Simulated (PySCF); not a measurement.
# CsN (triplet) at other levels of theory, part 2 of 2

PySCF 2.14.0; each run moves one setting of the base script, with the edits that it forces. Earlier steps stand in the parts before.

### 5 Pbesol (UKS)

Run 3 changes functional: none (Hartree–Fock) → pbesol; SCF type: UHF → UKS; step after the SCF: mp2 → analyze.

input.py

```python
from pyscf import gto, dft

mol = gto.M(
    atom='Cs 0 0 0; N 0 0 2.86',
    basis='def2-svpd',
    ecp={'Cs': 'def2-svpd'},
    charge=0,
    spin=2,
    symmetry=True,
    verbose=4,
)
mf = dft.UKS(mol, xc='pbesol')
mf.kernel()
mf.mulliken_pop()
mf.dip_moment()
print('orbital energies (hartree):', [e[max(0, n-3):n+3].round(4) for e, n in zip(mf.mo_energy, mol.nelec)])
```

Launch:

```sh
$ OMP_NUM_THREADS=1 python input.py
```

Output:

```text
[lines on the frontier levels of each cycle are left out]
[... 47 set-up lines left out, the same as in an earlier log ...]
XC functionals = pbesol
    J. P. Perdew, A. Ruzsinszky, G. I. Csonka, O. A. Vydrov, G. E. Scuseria, L. A. Constantin, X. Zhou, and K. Burke.,  Phys. Rev. Lett. 100, 136406 (2008)
    J. P. Perdew, A. Ruzsinszky, G. I. Csonka, O. A. Vydrov, G. E. Scuseria, L. A. Constantin, X. Zhou, and K. Burke.,  Phys. Rev. Lett. 100, 136406 (2008)
[... 13 set-up lines left out, the same as in an earlier log ...]
init E= -70.9944884021462

cycle= 1 E= -74.3405114764738  delta_E= -3.35  |g|= 0.222  |ddm|= 1.58
cycle= 2 E= -73.2556340904819  delta_E= 1.08  |g|= 0.913  |ddm|= 1.96
cycle= 3 E= -74.3809606997009  delta_E= -1.13  |g|= 0.128  |ddm|= 1.84
cycle= 4 E= -74.3929626554641  delta_E= -0.012  |g|= 0.0859  |ddm|= 0.702
cycle= 5 E= -74.3885367054778  delta_E= 0.00443  |g|= 0.103  |ddm|= 0.227
cycle= 6 E= -74.3856400525605  delta_E= 0.0029  |g|= 0.117  |ddm|= 0.0375
cycle= 7 E= -74.3982950583  delta_E= -0.0127  |g|= 0.0187  |ddm|= 0.269
cycle= 8 E= -74.3986322704728  delta_E= -0.000337  |g|= 0.00294  |ddm|= 0.0499
cycle= 9 E= -74.3986391200245  delta_E= -6.85e-06  |g|= 0.000872  |ddm|= 0.0104
cycle= 10 E= -74.3986398878003  delta_E= -7.68e-07  |g|= 5.07e-05  |ddm|= 0.00325
cycle= 11 E= -74.3986398902681  delta_E= -2.47e-09  |g|= 1.32e-05  |ddm|= 0.00018
cycle= 12 E= -74.3986398904197  delta_E= -1.52e-10  |g|= 2.19e-06  |ddm|= 3.8e-05
Extra cycle  E= -74.3986398902645  delta_E= 1.55e-10  |g|= 1.3e-05  |ddm|= 4.53e-05
converged SCF energy = -74.3986398902645  <S^2> = 2.1736763  2S+1 = 3.1136322
 ** Mulliken pop       alpha | beta **
pop of  0 Cs 5s       -0.16407 | -0.17005
pop of  0 Cs 6s        0.82324 | 0.84204
pop of  0 Cs 7s        0.34560 | 0.34098
pop of  0 Cs 8s        0.05483 | 0.34897
pop of  0 Cs 9s       -0.01325 | -0.05285
pop of  0 Cs 5px       0.89496 | 0.89190
pop of  0 Cs 5py       0.89496 | 0.89190
pop of  0 Cs 5pz       0.89975 | 0.88901
pop of  0 Cs 6px       0.10640 | 0.10710
pop of  0 Cs 6py       0.10640 | 0.10710
pop of  0 Cs 6pz       0.10542 | 0.10455
pop of  0 Cs 7px       0.00763 | 0.00046
pop of  0 Cs 7py       0.00763 | 0.00046
pop of  0 Cs 7pz       0.00482 | 0.04488
pop of  0 Cs 8px      -0.00035 | -0.00001
pop of  0 Cs 8py      -0.00035 | -0.00001
pop of  0 Cs 8pz       0.00013 | -0.00028
pop of  0 Cs 5dxy      0.00000 | 0.00000
pop of  0 Cs 5dyz      0.01360 | 0.00017
pop of  0 Cs 5dz^2     0.05585 | 0.06523
pop of  0 Cs 5dxz      0.01360 | 0.00017
pop of  0 Cs 5dx2-y2    0.00000 | 0.00000
pop of  0 Cs 6dxy      0.00000 | 0.00000
pop of  0 Cs 6dyz      0.02346 | -0.00000
pop of  0 Cs 6dz^2     0.00011 | -0.00006
pop of  0 Cs 6dxz      0.02346 | -0.00000
pop of  0 Cs 6dx2-y2    0.00000 | 0.00000
pop of  1 N 1s        0.99395 | 0.99407
pop of  1 N 2s        0.59648 | 0.54710
pop of  1 N 3s        0.36310 | 0.37368
pop of  1 N 4s        0.04374 | 0.07094
pop of  1 N 2px       0.55330 | 0.00006
pop of  1 N 2py       0.55330 | 0.00006
pop of  1 N 2pz       0.52367 | 0.33250
pop of  1 N 3px       0.40014 | 0.00016
pop of  1 N 3py       0.40014 | 0.00016
pop of  1 N 3pz       0.36501 | 0.26826
pop of  1 N 3dxy      0.00000 | 0.00000
pop of  1 N 3dyz      0.00006 | 0.00000
pop of  1 N 3dz^2     0.00027 | 0.00017
pop of  1 N 3dxz      0.00006 | 0.00000
pop of  1 N 3dx2-y2    0.00000 | 0.00000
pop of  1 N 4dxy      0.00000 | 0.00000
pop of  1 N 4dyz      0.00079 | 0.00016
pop of  1 N 4dz^2     0.00134 | 0.00084
pop of  1 N 4dxz      0.00079 | 0.00016
pop of  1 N 4dx2-y2    0.00000 | 0.00000
In total             9.00000 | 7.00000
 ** Mulliken atomic charges   ( Nelec_alpha | Nelec_beta ) **
charge of  0Cs =      0.38452  (     4.20383      4.41165 )
charge of  1N =     -0.38452  (     4.79617      2.58835 )
Dipole moment(X, Y, Z, Debye):  0.00000,  0.00000, -5.35819
orbital energies (hartree): [array([-0.1755, -0.1755, -0.1397, -0.0543, -0.0098, -0.0098]), array([-0.4899, -0.4321, -0.0837, -0.0565, -0.0564, -0.0564])]
```

Wall time 3.4 s (1 thread of Arm Neoverse V2, shared host); peak memory 0.19 GiB.

This run: E(SCF) = -74.398640 Eh, 12 cycles, ⟨S²⟩ = 2.174, μ = 5.36 D.

### 6 0.5*hf+0.5*b88,lyp (UKS)

Run 4 changes functional: none (Hartree–Fock) → 0.5*hf+0.5*b88,lyp; SCF type: UHF → UKS; step after the SCF: mp2 → analyze.

input.py

```python
from pyscf import gto, dft

mol = gto.M(
    atom='Cs 0 0 0; N 0 0 2.86',
    basis='def2-svpd',
    ecp={'Cs': 'def2-svpd'},
    charge=0,
    spin=2,
    symmetry=True,
    verbose=4,
)
mf = dft.UKS(mol, xc='0.5*hf+0.5*b88,lyp')
mf.kernel()
mf.mulliken_pop()
mf.dip_moment()
print('orbital energies (hartree):', [e[max(0, n-3):n+3].round(4) for e, n in zip(mf.mo_energy, mol.nelec)])
```

Launch:

```sh
$ OMP_NUM_THREADS=1 python input.py
```

Output:

```text
[lines on the frontier levels of each cycle are left out]
[... 47 set-up lines left out, the same as in an earlier log ...]
XC functionals = 0.5*hf+0.5*b88,lyp
    A. D. Becke.,  Phys. Rev. A 38, 3098 (1988)
    C. Lee, W. Yang, and R. G. Parr.,  Phys. Rev. B 37, 785 (1988)
    B. Miehlich, A. Savin, H. Stoll, and H. Preuss.,  Chem. Phys. Lett. 157, 200 (1989)
[... 13 set-up lines left out, the same as in an earlier log ...]
init E= -70.9732015296386

cycle= 1 E= -74.5983665492735  delta_E= -3.63  |g|= 0.199  |ddm|= 1.56
cycle= 2 E= -74.6108827439803  delta_E= -0.0125  |g|= 0.166  |ddm|= 1.03
cycle= 3 E= -74.6285011990384  delta_E= -0.0176  |g|= 0.0598  |ddm|= 0.51
cycle= 4 E= -74.6311629188185  delta_E= -0.00266  |g|= 0.00947  |ddm|= 0.189
cycle= 5 E= -74.631418925052  delta_E= -0.000256  |g|= 0.00657  |ddm|= 0.0795
cycle= 6 E= -74.6315978903731  delta_E= -0.000179  |g|= 0.0045  |ddm|= 0.0739
cycle= 7 E= -74.6317353091487  delta_E= -0.000137  |g|= 0.00262  |ddm|= 0.0889
cycle= 8 E= -74.6317811978563  delta_E= -4.59e-05  |g|= 0.00104  |ddm|= 0.0656
cycle= 9 E= -74.6317843891229  delta_E= -3.19e-06  |g|= 0.000155  |ddm|= 0.0156
cycle= 10 E= -74.6317845062342  delta_E= -1.17e-07  |g|= 2.79e-05  |ddm|= 0.0018
cycle= 11 E= -74.6317845196876  delta_E= -1.35e-08  |g|= 8.72e-06  |ddm|= 0.00092
cycle= 12 E= -74.6317845199706  delta_E= -2.83e-10  |g|= 1.96e-06  |ddm|= 0.000196
Extra cycle  E= -74.6317845199849  delta_E= -1.44e-11  |g|= 9.41e-07  |ddm|= 2.35e-05
converged SCF energy = -74.6317845199849  <S^2> = 2.1029604  2S+1 = 3.0678725
 ** Mulliken pop       alpha | beta **
pop of  0 Cs 5s       -0.16115 | -0.16598
pop of  0 Cs 6s        0.80177 | 0.81831
pop of  0 Cs 7s        0.36187 | 0.35610
pop of  0 Cs 8s        0.04075 | 0.26326
pop of  0 Cs 9s       -0.00936 | -0.06017
pop of  0 Cs 5px       0.89650 | 0.89585
pop of  0 Cs 5py       0.89650 | 0.89585
pop of  0 Cs 5pz       0.90423 | 0.89451
pop of  0 Cs 6px       0.10484 | 0.10356
pop of  0 Cs 6py       0.10484 | 0.10356
pop of  0 Cs 6pz       0.10203 | 0.10511
pop of  0 Cs 7px       0.00611 | 0.00019
pop of  0 Cs 7py       0.00611 | 0.00019
pop of  0 Cs 7pz       0.00332 | 0.02042
pop of  0 Cs 8px      -0.00028 | -0.00001
pop of  0 Cs 8py      -0.00028 | -0.00001
pop of  0 Cs 8pz       0.00012 | 0.00051
pop of  0 Cs 5dxy      0.00000 | 0.00000
pop of  0 Cs 5dyz      0.01017 | 0.00034
pop of  0 Cs 5dz^2     0.04947 | 0.07476
pop of  0 Cs 5dxz      0.01017 | 0.00034
pop of  0 Cs 5dx2-y2    0.00000 | 0.00000
pop of  0 Cs 6dxy      0.00000 | 0.00000
pop of  0 Cs 6dyz      0.01964 | -0.00001
pop of  0 Cs 6dz^2     0.00008 | 0.00010
pop of  0 Cs 6dxz      0.01964 | -0.00001
pop of  0 Cs 6dx2-y2    0.00000 | 0.00000
pop of  1 N 1s        0.99510 | 0.99520
pop of  1 N 2s        0.59609 | 0.53382
pop of  1 N 3s        0.36676 | 0.37384
pop of  1 N 4s        0.04009 | 0.08700
pop of  1 N 2px       0.54929 | 0.00002
pop of  1 N 2py       0.54929 | 0.00002
pop of  1 N 2pz       0.52315 | 0.37009
pop of  1 N 3px       0.41304 | 0.00005
pop of  1 N 3py       0.41304 | 0.00005
pop of  1 N 3pz       0.38504 | 0.33240
pop of  1 N 3dxy      0.00000 | 0.00000
pop of  1 N 3dyz      0.00008 | 0.00000
pop of  1 N 3dz^2     0.00031 | 0.00030
pop of  1 N 3dxz      0.00008 | 0.00000
pop of  1 N 3dx2-y2    0.00000 | 0.00000
pop of  1 N 4dxy      0.00000 | 0.00000
pop of  1 N 4dyz      0.00062 | -0.00000
pop of  1 N 4dz^2     0.00032 | 0.00042
pop of  1 N 4dxz      0.00062 | -0.00000
pop of  1 N 4dx2-y2    0.00000 | 0.00000
In total             9.00000 | 7.00000
 ** Mulliken atomic charges   ( Nelec_alpha | Nelec_beta ) **
charge of  0Cs =      0.52615  (     4.16708      4.30677 )
charge of  1N =     -0.52615  (     4.83292      2.69323 )
Dipole moment(X, Y, Z, Debye):  0.00000,  0.00000, -8.11960
orbital energies (hartree): [array([-0.2604, -0.2604, -0.2118, -0.0338, -0.002 , -0.002 ]), array([-0.5911, -0.5264, -0.124 , -0.0295, -0.0019, -0.0019])]
```

It took 3.7 s on 1 thread of Arm Neoverse V2, shared host.

This run: E(SCF) = -74.631785 Eh, 12 cycles, ⟨S²⟩ = 2.103, μ = 8.12 D.

### 7 All runs together

The summary covers parts 1 to 2.

```
                     run  E(SCF) (hartree)  from base (eV)  cycles  gap, α spin (eV)  SCF dipole (D)              after the SCF
                    base        -74.161474               0      14              7.62            9.79  MP2 correlation -4.216 eV
             o3lyp (UKS)        -74.723977  not comparable      11              2.75            5.75                        n/a
              pw91 (UKS)        -74.719263  not comparable      11              1.90            5.74                        n/a
            pbesol (UKS)        -74.398640  not comparable      12              2.32            5.36                        n/a
0.5*hf+0.5*b88,lyp (UKS)        -74.631785  not comparable      12              4.84            8.12                        n/a
```

Wall time on 1 thread of Arm Neoverse V2, shared host, start-up included: base 1 s; o3lyp (UKS) 3 s; pw91 (UKS) 4.2 s; pbesol (UKS) 3.4 s; 0.5*hf+0.5*b88,lyp (UKS) 3.7 s.

In words: The α-spin gap between the frontier levels is 1.9 eV with pw91 (0 % exact exchange) and 2.7 eV with o3lyp (12 %). A lower total energy from another functional means nothing by itself. The dearest run is “pw91 (UKS)”, at 4.2 s against 1 s.
